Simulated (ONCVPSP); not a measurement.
**Vanadium: generating and testing an ONCV potential**

Do these settings give a usable potential? It is generated, then checked for transferability, scattering, ghosts and hardness.

The numbers are computed with ONCVPSP 4.0.1 (LDA (Perdew-Zunger), scalar-relativistic, spin-unpolarised reference atom).

### Step 1. The atom and the settings

The settings as typed:

| Property | Result |
| --- | --- |
| element | vanadium (V, Z = 23) |
| type | optimised norm-conserving Vanderbilt (ONCV) |
| frozen core | [Ar] |
| valence charge | 5 |
| reference configuration | 3d3 4s2 |
| partial waves | 4s: rc 2.40 bohr, ncon 4, nbas 8, qcut 2.8 1/bohr, 1 projector; p scattering state at 0.07 Ha: rc 2.20 bohr, ncon 4, nbas 8, qcut 4.5 1/bohr, local; 3d: rc 2.20 bohr, ncon 3, nbas 8, qcut 8.4 1/bohr, 2 projectors, debl 3.9 Ha |
| local potential | the p channel |
| core correction | Teter function, fcfact 3.5, rcfact 1.6 |

The outer shells as boxes (Hund's rule for the drawing; the calculation is spin-unpolarised):

```
[Ar] core
3d [↑ ][↑ ][↑ ][  ][  ]
4s [↑↓]
```

An earlier all-electron run gives the scale for the radii.

All-electron outer shells of the reference configuration (LDA (Perdew-Zunger), scalar-relativistic, ld1.x):

| shell | level (eV) | outermost node (bohr) | outermost maximum (bohr) |
| --- | --- | --- | --- |
| 3p | -43.95 | 0.35 | 0.84 |
| 3d | -5.38 | – | 0.88 |
| 4s | -4.85 | 1.17 | 2.72 |
| 4p | -1.53 | 1.30 | 3.63 |

### Step 2. Generation

Input file V.dat:

```
# ATOM AND REFERENCE CONFIGURATION
# atsym  z   nc   nv     iexc    psfile
  V 23.00    5    2        3      upf
#
#   n    l    f
    1    0    2.00
    2    0    2.00
    2    1    6.00
    3    0    2.00
    3    1    6.00
    3    2    3.00
    4    0    2.00
#
# PSEUDOPOTENTIAL AND OPTIMIZATION
# lmax
    2
#
#   l,   rc,      ep,       ncon, nbas, qcut
    0    2.40    0.00    4    8    2.80
    1    2.20    0.07    4    8    4.50
    2    2.20    0.00    3    8    8.40
#
# LOCAL POTENTIAL
# lloc, lpopt,  rc(5),   dvloc0
    1    5    2.20    0.00
#
# VANDERBILT-KLEINMAN-BYLANDER PROJECTORs
# l, nproj, debl
    0    1    1.70
    1    0    1.40
    2    2    3.90
#
# MODEL CORE CHARGE
# icmod, fcfact, rcfact
    3    3.50    1.60
#
# LOG DERIVATIVE ANALYSIS
# epsh1, epsh2, depsh
   -2.00    5.00    0.02
#
# OUTPUT GRID
# rlmax, drl
    6.00    0.01
#
# TEST CONFIGURATIONS
# ncnf
    4
# nvcnf
#   n    l    f
    2
    3    2    3.00
    4    0    1.00
#
    2
    3    2    3.00
    4    0    0.00
#
    2
    3    2    2.00
    4    0    0.00
#
    2
    3    2    4.00
    4    0    0.00
#
```

Command:

```console
oncvpsp.x < V.dat > V.out
```

Output in V.out (without the consistency checks and plot data):

```text
ONCVPSP  (Optimized Norm-Conservinng Vanderbilt PSeudopotential)
scalar-relativistic version 4.0.1

#   n    l    f        energy (Ha)
    1    0    2.00    -1.9665188E+02
    2    0    2.00    -2.2089507E+01
    2    1    6.00    -1.8478827E+01
    3    0    2.00    -2.5661056E+00
    3    1    6.00    -1.6153006E+00
    3    2    3.00    -1.9771537E-01
    4    0    2.00    -1.7833988E-01

Reference configufation results
  iterations    25
  all-electron total energy (Ha)   -9.47058325D+02

Begin loop to  construct optimized pseudo wave functions
and semi-local pseudopoentials for all angular momenta

Calculating optimized projector #   1

 for l=   0

    Fraction of norm inside rc  0.242770
    Optimizing pswf for qcut=   2.80 a_B^-1,  ecut=   3.91 Ha
    Residual kinetic energy error=  1.88D-04 Ha

    Energy error per electron        Cutoff
         Ha          eV             Ha
         0.01000     0.27211        1.91
         0.00100     0.02721        3.17
         0.00010     0.00272        4.40
         0.00001     0.00027       13.04

   Wellstate for l =  1  n =  4
     eigenvalue =   0.0700
     asymptotic potential =   0.5700
     half-point radius =  4.5370

Calculating optimized projector #   1

 for l=   1

    Fraction of norm inside rc  0.162080
    Optimizing pswf for qcut=   4.50 a_B^-1,  ecut=  10.13 Ha
    Residual kinetic energy error=  4.83D-04 Ha

    Energy error per electron        Cutoff
         Ha          eV             Ha
         0.01000     0.27211        4.02
         0.00100     0.02721        9.00
         0.00010     0.00272       35.12
         0.00001     0.00027       44.44

   Wellstate for l =  2  n =  6
     eigenvalue =   3.7023
     asymptotic potential =   4.2023
     half-point radius =  3.6867

Calculating optimized projector #   1

 for l=   2

    Fraction of norm inside rc  0.842676
    Optimizing pswf for qcut=   8.39 a_B^-1,  ecut=  35.23 Ha
    Residual kinetic energy error=  3.61D-08 Ha

    Energy error per electron        Cutoff
         Ha          eV             Ha
         0.01000     0.27211       18.97
         0.00100     0.02721       23.21
         0.00010     0.00272       26.59
         0.00001     0.00027       29.34

Calculating optimized projector #   2

 for l=   2

    Fraction of norm inside rc  0.188049
    Optimizing pswf for qcut=   8.39 a_B^-1,  ecut=  35.23 Ha
    Residual kinetic energy error=  1.11D-06 Ha

    Energy error per electron        Cutoff
         Ha          eV             Ha
         0.01000     0.27211       23.04
         0.00100     0.02721       27.05
         0.00010     0.00272       30.14
         0.00001     0.00027       33.14

Construct Vanderbilt / Kleinmman-Bylander projectors

B matrix Hermiticity error, ll=   2
   1   2    1.3214E-04

  Orthonormal projector coefficients -6.5312E+00 -2.7103E+00

Model core correction analysis
  based on d2Exc/dn_idn_j

d2excae - all-electron derivatives

   -2.284949D-02   -9.051448D-03
   -9.048986D-03   -2.736577D-02

d2excps - pseudofunction derivatives with no core correction

   -5.901119D-02   -1.210640D-02
   -1.210500D-02   -2.916580D-02

rms 2nd derivative error    1.823171E-02

rmatch, rhocmatch    1.7260    0.4744

Teter function model core charge with specified parameters

d2excps - pseudofunction derivatives with core correction

   -4.349279D-02   -8.938095D-03
   -8.936543D-03   -2.514793D-02

rms 2nd derivative error    1.038135E-02

Pseudoatom total energy   -5.972664

Diagnostic tests using Vanderbilt-Kleinman-Bylander pseudopotentials
  1 or more projectors used as specified by nproj input data

   l    rcore       rmatch      e in        delta e   norm test  slope test

   0   2.4127967   2.4860544  -0.1783399  -0.0000002   1.0000006   0.9999943

   1   2.2057232   2.2726938   0.0700000   0.0000014   1.0000006   1.0000006

   2   2.2057232   2.2726938  -0.1977154  -0.0000008   1.0000494   1.0000536
   2   2.2057232   2.2726938   3.7022846   0.0000214   0.9999866   0.9999866

 Testing for bound ghosts
   n   l    E NL Schr. Eq   E Basis Diag.   E Cutoff

       0                       -2.448874     31.95  WARNING - GHOST(-)
   1   0       -0.178340       -0.172071     31.95

   3   2       -0.197716       -0.197198     70.89

 Testing for highly-localized positive-energy ghosts
       l    <radius>/rc     E Basis Diag.   E Cutoff

Test configuration 0

   n   l     f        eae           eps        diff
   1   0  2.0000 -196.65188441
   2   0  2.0000  -22.08950677
   2   1  6.0000  -18.47882682
   3   0  2.0000   -2.56610562
   3   1  6.0000   -1.61530065
   3   2  3.0000   -0.19771537   -0.19771620   -8.25D-07
   4   0  2.0000   -0.17833988   -0.17834011   -2.22D-07

    Total energies and differences
      AE_ref= -9.47058325D+02  AE_tst= -9.47058325D+02  dif=  0.00D+00
      PS_ref= -5.97266434D+00  PS_tst= -5.97266434D+00  dif= -3.64D-14
      PSP excitation error=  3.64D-14

Test configuration 1

   n   l     f        eae           eps        diff
   1   0  2.0000 -196.93740089
   2   0  2.0000  -22.36909328
   2   1  6.0000  -18.75893398
   3   0  2.0000   -2.84834492
   3   1  6.0000   -1.89769501
   3   2  3.0000   -0.47467879   -0.47615209   -1.47D-03
   4   0  1.0000   -0.41034379   -0.41306871   -2.72D-03

    Total energies and differences
      AE_ref= -9.47058325D+02  AE_tst= -9.46766495D+02  dif=  2.92D-01
      PS_ref= -5.97266434D+00  PS_tst= -5.67977461D+00  dif=  2.93D-01
      PSP excitation error= -1.06D-03

Test configuration 2

   n   l     f        eae           eps        diff
   1   0  2.0000 -197.27289633
   2   0  2.0000  -22.69575357
   2   1  6.0000  -19.08636032
   3   0  2.0000   -3.17693991
   3   1  6.0000   -2.22594167
   3   2  3.0000   -0.79322808   -0.80061259   -7.38D-03

    Total energies and differences
      AE_ref= -9.47058325D+02  AE_tst= -9.46231963D+02  dif=  8.26D-01
      PS_ref= -5.97266434D+00  PS_tst= -5.13821232D+00  dif=  8.34D-01
      PSP excitation error= -8.09D-03

Test configuration 3

psatom: WARNING lschvkbb convergence error n,l,iter=   1   0  35
ea(ii),et,emin,emax -6.825401E-01 -7.020839E-01 -7.020839E-01 -7.020839E-01
run_config: WARNING for fully non-local PS atom, stg. 1
 WARNING no output for configuration 4

Test configuration 4

   n   l     f        eae           eps        diff
   1   0  2.0000 -196.76841739
   2   0  2.0000  -22.17497603
   2   1  6.0000  -18.56727994
   3   0  2.0000   -2.67785570
   3   1  6.0000   -1.73360640
   3   2  4.0000   -0.34033428   -0.33756393    2.77D-03

    Total energies and differences
      AE_ref= -9.47058325D+02  AE_tst= -9.46787167D+02  dif=  2.71D-01
      PS_ref= -5.97266434D+00  PS_tst= -5.69528710D+00  dif=  2.77D-01
      PSP excitation error= -6.22D-03
```

It took 2.3 s on 1 thread, shared host.

All-electron and pseudo partial waves u(r) = r·R(r), from the program's wave files:

```
r (bohr)    4s AE   4s PS
   0.120   0.0751  0.0041
   0.240   0.1528  0.0095
   0.360   0.0142  0.0174
   0.480  -0.1465  0.0290
   0.600  -0.2449  0.0454
   0.720  -0.2695  0.0672
   0.840  -0.2363  0.0946
   0.960  -0.1658  0.1272
   1.080  -0.0756  0.1647
   1.200   0.0217  0.2060
   1.320   0.1177  0.2504
   1.440   0.2075  0.2967
   1.560   0.2883  0.3439
   1.680   0.3590  0.3905
   1.800   0.4193  0.4351
   1.920   0.4695  0.4762
   2.040   0.5102  0.5124
   2.160   0.5421  0.5426
   2.280   0.5663  0.5663
   2.400   0.5835  0.5835
   2.520   0.5946  0.5946
   2.640   0.6003  0.6003
   2.760   0.6013  0.6013
   2.880   0.5984  0.5984
   3.000   0.5921  0.5921
   3.120   0.5830  0.5830
```

Densities times 4π (e/bohr³); a dash where the program caps the true core:

```
r (bohr)  pseudo valence  true core  model core
   0.120         0.01135          –        1.65
   0.360          0.5191          –       1.573
   0.600            2.02          –       1.429
   0.840           2.861      13.58       1.236
   1.080           2.224      6.353       1.016
   1.320           1.244      2.537      0.7927
   1.560          0.6655     0.9505       0.585
   1.800          0.4137     0.3475       0.407
   2.040          0.2967     0.1264      0.2656
   2.280          0.2256    0.04615      0.1615
   2.520          0.1738    0.01695     0.09064
   2.760          0.1337   0.006272     0.04635
   3.000          0.1023   0.002339     0.02115
```

### Step 3. Transferability, from the output's test configurations

1 test gave no usable energy difference (3d2 4s0).

The tests as a table, with energies relative to 3d3 4s2.

```csv
valence configuration,charge,ΔE all-electron (eV),error AE − PS (meV)
3d3 4s1,+1,7.941,-29
3d3 4s0,+2,22.486,-220
3d4 4s0,+1,7.379,-169
```

### Step 4. Scattering by logarithmic derivatives

Taken from the files of the generation run. The phase is arctan(r·R′/R) of the radial function R, unwrapped, with energies in Ha. A pole is an energy at which the radial function vanishes at the test radius. The pseudo phase is shifted by a multiple of π to meet the all-electron one at the reference energy. Levels narrower than the energy grid can be missing from the poles. The last column is the largest difference on the grid between −0.5 and +0.5 Ha.

| channel | radius (bohr) | reference (Ha) | poles AE | poles PS | window around the reference with phases within 0.05 rad (Ha) | largest difference near zero (rad) |
| --- | --- | --- | --- | --- | --- | --- |
| s | 2.44 | -0.18 | 1.37 | 1.44 | below 2.4 | 0.003 |
| p | 2.23 | 0.07 | -1.55, 2.51 | 1.37, 4.94 | -0.6 to 0.3 | 0.052 |
| d | 2.23 | -0.20 | 0.02, 3.23 | 0.04, 3.26 | -0.3 to 0.2 | 0.094 |

Phases (rad) along the scan:

```
E (Ha)    d AE    d PS    s AE    s PS
 -1.98   1.280   1.297   1.285   1.292
 -1.62   1.237   1.260   1.225   1.229
 -1.26   1.167   1.200   1.131   1.135
 -0.90   1.028   1.081   0.949   0.953
 -0.54   0.536   0.640   0.485   0.488
 -0.18  -1.221  -1.220  -0.527  -0.527
  0.18  -1.728  -1.675  -1.134  -1.132
  0.54  -2.026  -1.869  -1.362  -1.358
  0.90  -2.600  -2.113  -1.477  -1.470
  1.26  -3.707  -2.717  -1.552  -1.542
  1.62  -4.256  -3.832  -1.613  -1.597
  1.98  -4.462  -4.327  -1.673  -1.647
  2.34  -4.569  -4.516  -1.748  -1.703
  2.70  -4.638  -4.615  -1.870  -1.778
  3.06  -4.690  -4.682  -2.164  -1.907
  3.42  -4.736  -4.735  -3.223  -2.232
  3.78  -4.783  -4.783  -4.167  -3.345
  4.14  -4.838  -4.833  -4.424  -4.198
  4.50  -4.918  -4.893  -4.530  -4.439
  4.86  -5.067  -4.974  -4.590  -4.543
```

### Step 5. Plane-wave cutoff and ghosts

Read off the output, the cutoffs (Ha) at which the residual kinetic energy of the hardest occupied pseudo-wave falls to 1 and 0.1 mHa per electron: 23 Ha and 27 Ha.

The program's own ghost test: GHOST(-) flagged for s at -66.6 eV; no localised positive-energy state flagged.

Cutoff (Ha) at which the first wave of each channel reaches a given error (Ha per electron):

```
  error     s     p     d
1.0e-02   1.9   4.0  19.0
3.2e-03   2.5   7.2  21.3
1.0e-03   3.2   9.0  23.2
3.2e-04   3.8  13.6  25.0
1.0e-04   4.4  35.1  26.6
3.2e-05   7.4  40.8  28.2
1.0e-05  13.0  44.4  29.3
```

### Step 6. What came out

```
                                                quantity                                    value
  cutoffs for 1 and 0.1 mHa per electron, occupied waves                          23 Ha and 27 Ha
                                            bound ghosts                           s at -66.64 eV
                                          GHOST(+) flags                       none at low energy
                            largest test error (AE − PS)  -220 meV, for 3d3 4s0 (1 test unsolved)
largest phase difference near zero energy, channels read                                0.094 rad
 rms error of d²Exc/dn², without and with the model core                      18.23 and 10.38 mHa
```

A bound ghost (s) makes it unfit for use: electrons can fall into a state that the atom doesn't have. Close by lies the frozen 3s level (-69.8 eV). By total energies transferability is poor: the largest error is 220 meV on 22.5 eV, for 3d3 4s0. Of the tests 1 gave no usable energy difference, which is a warning in itself. By its cutoff, 23 Ha for the looser tolerance, it is of middling hardness. At the looser tolerance the 3d wave is the slowest; 4s needs 3 Ha. Near zero energy the largest phase difference among the channels read is 0.09 rad, in the d channel.
